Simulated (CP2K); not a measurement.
# C2H4OSi (SMILES O=C1C[SiH2]1) at PM6

Aim: the vertical ionisation energy of C2H4OSi at PM6, from 2 runs. 

The calculation is run with CP2K 2026.2.

## Step 1: The structure to begin with

C2H4OSi: 8 atoms, total charge 0, spin state singlet. SMILES: `O=C1C[SiH2]1`. The coordinates come from a GFN2-xTB relaxation.

Bond lengths: O1–C2 1.196 Å, C2–C3 1.495 Å, C2–Si4 1.884 Å, C3–Si4 1.913 Å, C3–H5 1.083 Å, C3–H6 1.084 Å, Si4–H7 1.449 Å, Si4–H8 1.448 Å. Some angles: O1–C2–C3 139.0°, O1–C2–Si4 152.8°, C3–C2–Si4 67.8°, C2–C3–Si4 65.8°, C2–Si4–C3 46.4°, C2–C3–H5 115.7°, C2–C3–H6 114.6°, Si4–C3–H5 124.0°, Si4–C3–H6 119.0°, C2–Si4–H7 119.3°.

## Step 2: Energy and forces at PM6

File molecule.inp:

```
&global
  project molecule
  run_type ENERGY_FORCE
  print_level MEDIUM
&end

&force_eval
  method QS
  &dft
    charge 0
    multiplicity 1
    &qs
      method PM6
      eps_default 1.0E-10
      &se
        &coulomb
          cutoff [angstrom] 50
          rc_range [angstrom] 0
        &end
        &exchange
          cutoff [angstrom] 50
          rc_range [angstrom] 0
        &end
      &end
    &end
    &poisson
      periodic NONE
      poisson_solver ANALYTIC
    &end
    &scf
      scf_guess ATOMIC
      eps_scf 1.0E-07
      max_scf 50
      &ot ON
        minimizer DIIS
        preconditioner FULL_ALL
      &end
      &outer_scf
        eps_scf 1.0E-07
        max_scf 10
      &end
    &end
    &print
      &moments
        periodic F
        reference COM
        max_moment 1
      &end
      &mo_cubes
        nlumo 3
        nhomo -1
        write_cube F
      &end
      &hirshfeld OFF
      &end
    &end
  &end
  &subsys
    &cell
      abc [angstrom] 11.2 11.8 11.5
      periodic NONE
    &end
    &coord
      UNIT bohr
      O     -0.8109004     1.0743660     4.0358692
      C     -0.4711087     0.4824660     1.8815625
      C      1.0656733     1.3069346    -0.3401696
      Si    -0.8345220    -1.7181201    -0.8937082
      H      3.0912707     1.3499825    -0.0505880
      H      0.4367724     3.0492999    -1.2135065
      H     -3.0066488    -1.4542765    -2.5389982
      H      0.5294824    -4.0906335    -0.8804423
    &end
    &topology
      &center_coordinates
      &end
    &end
  &end
  &print
    &forces ON
    &end
  &end
&end
```

Launch:

```sh
$ OMP_NUM_THREADS=1 cp2k.psmp molecule.inp > molecule.out
```

Output:

```text
CP2K| version string:                                       CP2K version 2026.2
[...]
 GLOBAL| Method name                                                        CP2K
[...]
 GLOBAL| Run type                                                   ENERGY_FORCE
[...]
                             - Atoms:                                          8
[...]
                             - Spherical basis functions:                     25
[...]
 Number of electrons:                                                         22
[...]
     1 OT DIIS     0.15E+00    0.0     0.36008038       -19.6918051341 -1.97E+01
[...]
     8 OT DIIS     0.15E+00    0.0     0.00000005       -24.3306682672 -1.88E-12
  *** SCF run converged in     8 steps ***
  Core-core repulsion energy [eV]:                           1172.95301336641592
  Core Hamiltonian energy [eV]:                             -1072.93808731240711
  Two-electron integral energy [eV]:                        -1524.17215952080892
  Electronic energy [eV]:                                   -1835.02416707281145
  Total energy [eV]:                                         -662.07115370639576
  Atomic reference energy [eV]:                               662.08784275884102
  Heat of formation [kcal/mol]:                                 0.38485872267402
[...]
 SE_DIPOLE| Moment [Debye]         -0.00196849       1.80470413       3.43345412
 SE_DIPOLE| Derivative [a.u.]       0.00000000       0.00000000       0.00000000
 *** WARNING in qs_scf_post_se.F:140 :: Printing of MO cube files not ***
 *** implemented for Semi-Empirical method.                           ***
 ENERGY| Total FORCE_EVAL ( QS ) energy [hartree]            -24.330668267240021
 FORCES| Atomic forces [hartree/bohr]
 FORCES|   Atom     x               y               z               |f|
 FORCES|      1  7.67954385E-03  1.13583771E-02 -2.83516117E-03   1.40009380E-02
 FORCES|      2 -2.24661782E-02 -2.01448250E-02  2.58413473E-02   3.97280552E-02
 FORCES|      3 -6.38068191E-03 -1.84436443E-02 -1.22003845E-02   2.30158749E-02
 FORCES|      4  1.86736324E-02  2.63093356E-02 -3.16639216E-03   3.24177686E-02
 FORCES|      5  6.02339567E-03  4.36992921E-03 -5.99664430E-04   7.46573333E-03
 FORCES|      6  2.82188672E-03  8.15156439E-03 -2.91037851E-03   9.10391947E-03
 FORCES|      7 -6.07763235E-03 -3.98413385E-03 -3.30661377E-03   7.98402355E-03
 FORCES|      8 -2.73966191E-04 -7.61660314E-03 -8.22752734E-04   7.66580869E-03
 FORCES| Sum    -1.42247325E-16  4.85722573E-16  5.82867088E-16
 FORCES| Total atomic force                                       7.71942201E-16
[...]
```

It took 0.68 s on 1 thread of Arm Neoverse V1, shared host.

## Step 3: The doublet cation, same level

File mol.inp:

```
&GLOBAL
  PROJECT mol
  RUN_TYPE ENERGY_FORCE
  PRINT_LEVEL MEDIUM
&END

&FORCE_EVAL
  METHOD QS
  &DFT
    CHARGE 1
    MULTIPLICITY 2
    UKS T
    ! Quickstep
    &QS
      METHOD PM6
      EPS_DEFAULT 1.0E-10
      &SE
        &COULOMB
          CUTOFF [angstrom] 50
          RC_RANGE [angstrom] 0
        &END
        &EXCHANGE
          CUTOFF [angstrom] 50
          RC_RANGE [angstrom] 0
        &END
      &END
    &END
    ! isolated system
    &POISSON
      PERIODIC NONE
      POISSON_SOLVER ANALYTIC
    &END
    &SCF
      SCF_GUESS ATOMIC
      EPS_SCF 1.0E-07
      MAX_SCF 150
      ADDED_MOS 2
      &DIAGONALIZATION
        ALGORITHM STANDARD
      &END
      &MIXING
        METHOD DIRECT_P_MIXING
        ALPHA 0.4
      &END
    &END
    ! extra output
    &PRINT
      &MOMENTS
        PERIODIC F
        REFERENCE COM
        MAX_MOMENT 1
      &END
      &MO ON
        ENERGIES T
        OCCUPATION_NUMBERS T
        NDIGITS 6
        &EACH
          QS_SCF 0
        &END
        ADD_LAST NUMERIC
      &END
      &HIRSHFELD OFF
      &END
    &END
  &END
  &SUBSYS
    &CELL
      ABC [angstrom] 11.2 11.8 11.5
      PERIODIC NONE
    &END
    &COORD
      UNIT bohr
      O     -0.8109004     1.0743660     4.0358692
      C     -0.4711087     0.4824660     1.8815625
      C      1.0656733     1.3069346    -0.3401696
      Si    -0.8345220    -1.7181201    -0.8937082
      H      3.0912707     1.3499825    -0.0505880
      H      0.4367724     3.0492999    -1.2135065
      H     -3.0066488    -1.4542765    -2.5389982
      H      0.5294824    -4.0906335    -0.8804423
    &END
    &TOPOLOGY
      &CENTER_COORDINATES
      &END
    &END
  &END
  ! extra output
  &PRINT
    &FORCES ON
    &END
  &END
&END
```

Launch:

```sh
$ OMP_NUM_THREADS=1 cp2k.psmp mol.inp > mol.out
```

Output:

```text
CP2K| version string:                                       CP2K version 2026.2
[...]
 GLOBAL| Method name                                                        CP2K
[...]
 GLOBAL| Run type                                                   ENERGY_FORCE
[...]
                             - Atoms:                                          8
[...]
                             - Spherical basis functions:                     25
[...]
 Number of electrons:                                                         11
[...]
     1 P_Mix/Diag. 0.40E+00    0.0     0.38171876       -18.5709378826 -1.86E+01
[...]
    28 DIIS/Diag.  0.58E-07    0.0     0.00000005       -24.0425574055 -1.60E-13
  *** SCF run converged in    28 steps ***
  Core-core repulsion energy [eV]:                           1172.95301336641592
  Core Hamiltonian energy [eV]:                             -1033.46630135627015
  Two-electron integral energy [eV]:                        -1587.43594092869762
  Electronic energy [eV]:                                   -1827.18427182061896
  Total energy [eV]:                                         -654.23125845420304
  Atomic reference energy [eV]:                               662.08784275884102
  Heat of formation [kcal/mol]:                               181.17715250708162
[...]
 SE_DIPOLE| Moment [Debye]          0.68920097       1.86965301       1.78667580
 SE_DIPOLE| Derivative [a.u.]       0.00000000       0.00000000       0.00000000
 ENERGY| Total FORCE_EVAL ( QS ) energy [hartree]            -24.042557405494659
 FORCES| Atomic forces [hartree/bohr]
 FORCES|   Atom     x               y               z               |f|
 FORCES|      1  2.02109248E-03 -5.82140616E-03 -2.15279921E-02   2.23925887E-02
 FORCES|      2 -2.59575285E-04  3.58538775E-02  7.16026126E-02   8.00780996E-02
 FORCES|      3 -2.44424511E-02 -3.79668346E-02 -4.20271561E-03   4.53494957E-02
 FORCES|      4  1.72041456E-02 -6.21166100E-03 -5.18375280E-02   5.49699615E-02
 FORCES|      5  1.18057615E-02  4.65691642E-03  1.18314663E-03   1.27460861E-02
 FORCES|      6  8.65101885E-04  1.34849238E-02 -5.19825643E-03   1.44780330E-02
 FORCES|      7 -6.24810568E-03 -3.82118620E-04  3.82329081E-03   7.33501137E-03
 FORCES|      8 -9.45969460E-04 -3.61369726E-03  6.15744212E-03   7.20192749E-03
 FORCES| Sum    -2.53269627E-16  2.49800181E-16 -4.30211422E-16
 FORCES| Total atomic force                                       5.58236063E-16
[...]
```

It took 0.3 s on 1 thread of Arm Neoverse V1, shared host.

## Step 4: Results

Level: PM6.

```
                                                  quantity           value
                             singlet C2H4OSi: total energy    -24.33067 Eh
                            singlet C2H4OSi: dipole moment          3.88 D
singlet C2H4OSi: heat of formation at this unrelaxed shape    0.4 kcal/mol
                 singlet C2H4OSi: largest force on an atom      2.043 eV/Å
                              doublet cation: total energy    -24.04256 Eh
        doublet cation: HOMO energy (highest over α and β)       -15.48 eV
         doublet cation: LUMO energy (lowest over α and β)        -7.27 eV
 doublet cation: heat of formation at this unrelaxed shape  181.2 kcal/mol
                  doublet cation: largest force on an atom      4.118 eV/Å
        vertical ionisation energy (to the doublet cation)        7.840 eV
```

In words: The vertical ionisation energy comes to 7.84 eV (756 kJ/mol). The largest force (singlet C2H4OSi) is 2.04 eV/Å: the shape isn't a stationary point for this species at this level.
